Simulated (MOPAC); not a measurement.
# C2H6BN (SMILES B/N=C\C), step by step

Wanted: a structure relaxation (singlet C2H6BN, PM6-D3H4), then a single-point energy (doublet B, PM6-D3H4), then the energy (triplet C, PM6-D3H4), then a single-point energy (doublet H, PM6-D3H4), then a single-point energy (quartet N, PM6-D3H4) of C2H6BN and its partners. 

The results are computed with MOPAC 23.2.5.

3 further runs of the same task are left out: 1 that didn't finish, 2 set aside as unsound or not needed.

### Step 1. The system as given

C2H6BN has 10 atoms, charge 0, and is taken as a singlet. SMILES: `B/N=C\C`. The coordinates come from a GFN2-xTB relaxation. The run starts from this shape.

Bond lengths: B1–N2 1.337 Å, N2–C3 1.240 Å, C3–C4 1.496 Å, B1–H5 1.172 Å, B1–H6 1.172 Å, C3–H7 1.093 Å, C4–H8 1.089 Å, C4–H9 1.087 Å, C4–H10 1.090 Å. Some angles: B1–N2–C3 176.6°, N2–C3–C4 124.4°, N2–B1–H5 118.7°, N2–B1–H6 118.6°, N2–C3–H7 120.1°, C4–C3–H7 115.6°, C3–C4–H8 109.8°, C3–C4–H9 110.6°, C3–C4–H10 109.6°, H5–B1–H6 122.7°.

### Step 2. A structure relaxation at PM6-D3H4 (run 1)

The input, calc.mop:

```
DISP CYCLES=200 GNORM=0.1 PM6-D3H4 THREADS=1 AUX(PRECISION=6)
PM6-D3H4 optimise
BN=CC
B -0.688790 1 1.637240 1 -1.066450 1
N -0.499240 1 0.408830 1 -0.573230 1
C -0.266100 1 -0.703530 1 -0.076580 1
C 0.771350 1 -0.960270 1 0.970530 1
H -0.078330 1 1.964060 1 -2.012100 1
H -1.473150 1 2.335940 1 -0.546630 1
H -0.840520 1 -1.577410 1 -0.395700 1
H 1.447910 1 -1.744980 1 0.634940 1
H 1.336900 1 -0.055870 1 1.179590 1
H 0.289970 1 -1.304010 1 1.885640 1
```

On the command line:

```sh
$ mopac calc.mop
```

calc.out:

```text
MOPAC v23.2.5
PM6-D3H4 CALCULATION RESULTS
[...]
 *  GNORM      - EXIT WHEN GRADIENT NORM DROPS BELOW 0.100
[...]
           Empirical Formula: C2 H6 N B  =    10 atoms
      MOLECULAR POINT GROUP   :   Cs
[...]
 CYCLE:     1 TIME:   0.008 TIME LEFT:  2.00D  GRAD.:    64.337 HEAT:  12.18217
[...]
 CYCLE:    32 TIME:   0.008 TIME LEFT:  2.00D  GRAD.:     0.093 HEAT:  10.26258
[...]
     SCF FIELD WAS ACHIEVED
[...]
                              SUM =         10.26258 KCAL/MOL = FINAL HEAT OF FORMATION
          TOTAL ENERGY            =       -561.29421 EV
          ELECTRONIC ENERGY       =      -1846.69186 EV
          CORE-CORE REPULSION     =       1285.39765 EV
          COSMO AREA              =        108.38 SQUARE ANGSTROMS
          COSMO VOLUME            =         89.87 CUBIC ANGSTROMS
          GRADIENT NORM           =          0.09324          =       0.02949 PER ATOM
          IONIZATION POTENTIAL    =         10.082226 EV
          HOMO LUMO ENERGIES (EV) =        -10.082  0.819
          NO. OF FILLED LEVELS    =         11
          MOLECULAR WEIGHT        =         54.8861         POINT GROUP:  Cs
[...]
                             CARTESIAN COORDINATES
   1    B       -0.662898541     1.653005618    -1.044892543
   2    N       -0.537559831     0.384406820    -0.606980807
   3    C       -0.282766878    -0.735566384    -0.084168021
   4    C        0.771716551    -0.942314732     0.968098335
   5    H       -0.029938880     1.986919223    -2.000481340
   6    H       -1.449637543     2.365216572    -0.497967521
   7    H       -0.836835788    -1.644478841    -0.378539816
   8    H        1.486301764    -1.728813539     0.630513487
   9    H        1.340776762    -0.002867411     1.164474503
  10    H        0.286441421    -1.270222293     1.917548109
           Empirical Formula: C2 H6 N B  =    10 atoms
[...]
              NET ATOMIC CHARGES AND DIPOLE CONTRIBUTIONS
  ATOM NO.   TYPE          CHARGE      No. of ELECS.   s-Pop       p-Pop
    1          B          -0.173212        3.1732     1.09505     2.07816
    2          N          -0.258375        5.2584     1.48467     3.77371
    3          C           0.091672        3.9083     1.09545     2.81288
    4          C          -0.518276        4.5183     1.09831     3.41997
    5          H           0.094229        0.9058     0.90577
    6          H           0.094250        0.9057     0.90575
    7          H           0.145019        0.8550     0.85498
    8          H           0.172933        0.8271     0.82707
    9          H           0.177624        0.8224     0.82238
   10          H           0.174136        0.8259     0.82586
 DIPOLE           X         Y         Z       TOTAL
 POINT-CHG.     0.538    -1.507     0.902     1.837
 HYBRID         0.166    -0.495     0.284     0.594
 SUM            0.704    -2.002     1.186     2.431
[...]
 * JOB ENDED NORMALLY *
[...]
```

Wall time 0.1 s (1 thread of Arm Neoverse N1, shared host).

The path in brief:

| step | energy from the first frame kept (eV) | largest force (eV/Å) |
| --- | --- | --- |
| 0 | 0.0000 | 1.5085 |
| 2 | -0.0739 | 0.4315 |
| 4 | -0.0780 | 0.2810 |
| 6 | -0.0798 | 0.1780 |
| 8 | -0.0812 | 0.0696 |
| 10 | -0.0814 | 0.0396 |
| 12 | -0.0816 | 0.0254 |
| 14 | -0.0818 | 0.0237 |
| 16 | -0.0823 | 0.0315 |
| 18 | -0.0827 | 0.0327 |
| 20 | -0.0831 | 0.0151 |
| 22 | -0.0832 | 0.0076 |
| 24 | -0.0832 | 0.0086 |
| 26 | -0.0832 | 0.0057 |
| 28 | -0.0832 | 0.0056 |
| 30 | -0.0832 | 0.0040 |
| 31 | -0.0832 | 0.0024 |

After the run. Bond lengths: B1–N2 1.348 Å, N2–C3 1.262 Å, C3–C4 1.504 Å, B1–H5 1.194 Å, B1–H6 1.194 Å, C3–H7 1.104 Å, C4–H8 1.115 Å, C4–H9 1.116 Å, C4–H10 1.116 Å. Some angles: B1–N2–C3 171.4°, N2–C3–C4 123.6°, N2–B1–H5 118.3°, N2–B1–H6 118.3°, N2–C3–H7 121.2°, C4–C3–H7 115.2°, C3–C4–H8 109.5°, C3–C4–H9 111.4°, C3–C4–H10 109.3°, H5–B1–H6 123.3°.

### Step 3. The B atom: a single-point energy at PM6-D3H4 (run 2)

The input, calc.mop:

```
PM6-D3H4 CHARGE=0 UHF 1SCF DISP AUX(PRECISION=6) THREADS=1
B, PM6-D3H4

B      0.000000 +1     0.000000 +1     0.000000 +1
```

On the command line:

```sh
$ mopac calc.mop
```

calc.out, cut to the lines that bear on the results:

```text
MOPAC v23.2.5
PM6-D3H4 CALCULATION RESULTS
[...]
           Empirical Formula: B  =     1 atoms
      MOLECULAR POINT GROUP   :   R3
[...]
     SCF FIELD WAS ACHIEVED
[...]
                              SUM =        135.70000 KCAL/MOL = FINAL HEAT OF FORMATION
          TOTAL ENERGY            =        -49.53668 EV
          ELECTRONIC ENERGY       =        -49.53668 EV
          CORE-CORE REPULSION     =          0.00000 EV
          COSMO AREA              =         52.81 SQUARE ANGSTROMS
          COSMO VOLUME            =         36.09 CUBIC ANGSTROMS
          IONIZATION POTENTIAL    =          5.780667 EV
          ALPHA SOMO LUMO (EV)    =         -5.781 -0.094
          BETA  SOMO LUMO (EV)    =        -10.494  0.620
          NO. OF ALPHA ELECTRONS  =          2
          NO. OF BETA  ELECTRONS  =          1
          MOLECULAR WEIGHT        =         10.8100         POINT GROUP:  R3
[...]
                             CARTESIAN COORDINATES
   1    B        0.000000000     0.000000000     0.000000000
           Empirical Formula: B  =     1 atoms
      MOLECULAR POINT GROUP   :   R3
          ALPHA EIGENVALUES
 -11.74716  -5.78067  -0.09376  -0.09376
[...]
              NET ATOMIC CHARGES AND DIPOLE CONTRIBUTIONS
  ATOM NO.   TYPE          CHARGE      No. of ELECS.   s-Pop       p-Pop
    1          B           0.000000        3.0000     2.00000     1.00000
 DIPOLE           X         Y         Z       TOTAL
 POINT-CHG.     0.000     0.000     0.000     0.000
 HYBRID        -0.000    -0.000     0.000     0.000
 SUM           -0.000    -0.000     0.000     0.000
[...]
                    (S**2)  =    0.750000
[...]
 * JOB ENDED NORMALLY *
[...]
```

Wall time 0.04 s (1 thread of Arm Neoverse N1, shared host).

### Step 4. The C atom: the energy at PM6-D3H4 (run 3)

The input, c.mop:

```
DISP TRIPLET CHARGE=0 1SCF UHF PM6-D3H4 AUX(PRECISION=9) THREADS=1
C energy

C      0.000000 +1     0.000000 +1     0.000000 +1
```

Run the same way, it converges to -4.23358 Eh (log not shown).

### Step 5. The H atom: the energy at PM6-D3H4 (run 4)

The input, input.mop:

```
PM6-D3H4 1SCF DOUBLET DISP AUX(PRECISION=9) THREADS=1
H, PM6-D3H4

H 0.000000 1 0.000000 1 0.000000 1
```

Run the same way, it converges to -0.41332 Eh (log not shown).

### Step 6. The N atom: a single-point energy at PM6-D3H4 (run 5)

The input, calc.mop:

```
PM6-D3H4 UHF 1SCF DISP QUARTET AUX(PRECISION=9) THREADS=1
energy of N

N 0.000000 1 0.000000 1 0.000000 1
```

On the command line:

```sh
$ mopac calc.mop
```

calc.out, cut to the lines that bear on the results:

```text
MOPAC v23.2.5
PM6-D3H4 CALCULATION RESULTS
[...]
           Empirical Formula: N  =     1 atoms
      MOLECULAR POINT GROUP   :   R3
[...]
     SCF FIELD WAS ACHIEVED
[...]
                              SUM =        113.00000 KCAL/MOL = FINAL HEAT OF FORMATION
          TOTAL ENERGY            =       -174.95144 EV
          ELECTRONIC ENERGY       =       -174.95144 EV
          CORE-CORE REPULSION     =          0.00000 EV
          COSMO AREA              =         42.08 SQUARE ANGSTROMS
          COSMO VOLUME            =         25.67 CUBIC ANGSTROMS
          IONIZATION POTENTIAL    =         14.333682 EV
          ALPHA SOMO LUMO (EV)    =        -14.334
          BETA  SOMO LUMO (EV)    =        -16.519  0.231
          NO. OF ALPHA ELECTRONS  =          4
          NO. OF BETA  ELECTRONS  =          1
          MOLECULAR WEIGHT        =         14.0067         POINT GROUP:  R3
[...]
                             CARTESIAN COORDINATES
   1    N        0.000000000     0.000000000     0.000000000
           Empirical Formula: N  =     1 atoms
      MOLECULAR POINT GROUP   :   R3
          ALPHA EIGENVALUES
 -25.13386 -14.33368 -14.33368 -14.33368
[...]
              NET ATOMIC CHARGES AND DIPOLE CONTRIBUTIONS
  ATOM NO.   TYPE          CHARGE      No. of ELECS.   s-Pop       p-Pop
    1          N           0.000000        5.0000     2.00000     3.00000
 DIPOLE           X         Y         Z       TOTAL
 POINT-CHG.     0.000     0.000     0.000     0.000
 HYBRID        -0.000     0.000     0.000     0.000
 SUM           -0.000     0.000     0.000     0.000
[...]
                    (S**2)  =    3.750000
[...]
 * JOB ENDED NORMALLY *
[...]
```

Run time: 0.04 s. Hardware: 1 thread of Arm Neoverse N1, shared host.

### Step 7. Results

```
                                quantity           value
run 1, PM6-D3H4: total energy at the end    -20.62718 Eh
          run 1, PM6-D3H4: dipole moment          2.43 D
            run 1, PM6-D3H4: HOMO energy       -10.08 eV
            run 1, PM6-D3H4: LUMO energy         0.82 eV
          run 1, PM6-D3H4: HOMO–LUMO gap        10.90 eV
      run 1, PM6-D3H4: dispersion energy    -2.56 kJ/mol
      run 1, PM6-D3H4: heat of formation   10.3 kcal/mol
                    B atom: total energy     -1.82044 Eh
                   B atom: dipole moment          0.00 D
      B atom: HOMO energy (over α and β)        -5.78 eV
      B atom: LUMO energy (over α and β)        -0.09 eV
               B atom: heat of formation  135.7 kcal/mol
                            B atom: ⟨S²⟩           0.750
                    C atom: total energy     -4.23358 Eh
                   C atom: dipole moment          0.00 D
      C atom: HOMO energy (over α and β)        -8.76 eV
      C atom: LUMO energy (over α and β)         0.08 eV
               C atom: heat of formation  170.9 kcal/mol
                            C atom: ⟨S²⟩           2.000
                    H atom: total energy     -0.41332 Eh
      H atom: HOMO energy (over α and β)       -11.25 eV
               H atom: heat of formation   52.1 kcal/mol
                            H atom: ⟨S²⟩           0.750
                    N atom: total energy     -6.42935 Eh
                   N atom: dipole moment          0.00 D
      N atom: HOMO energy (over α and β)       -14.33 eV
```

What this shows: The optimisation (run 1, PM6-D3H4) took 31 steps and changed the energy by -0.083 eV.
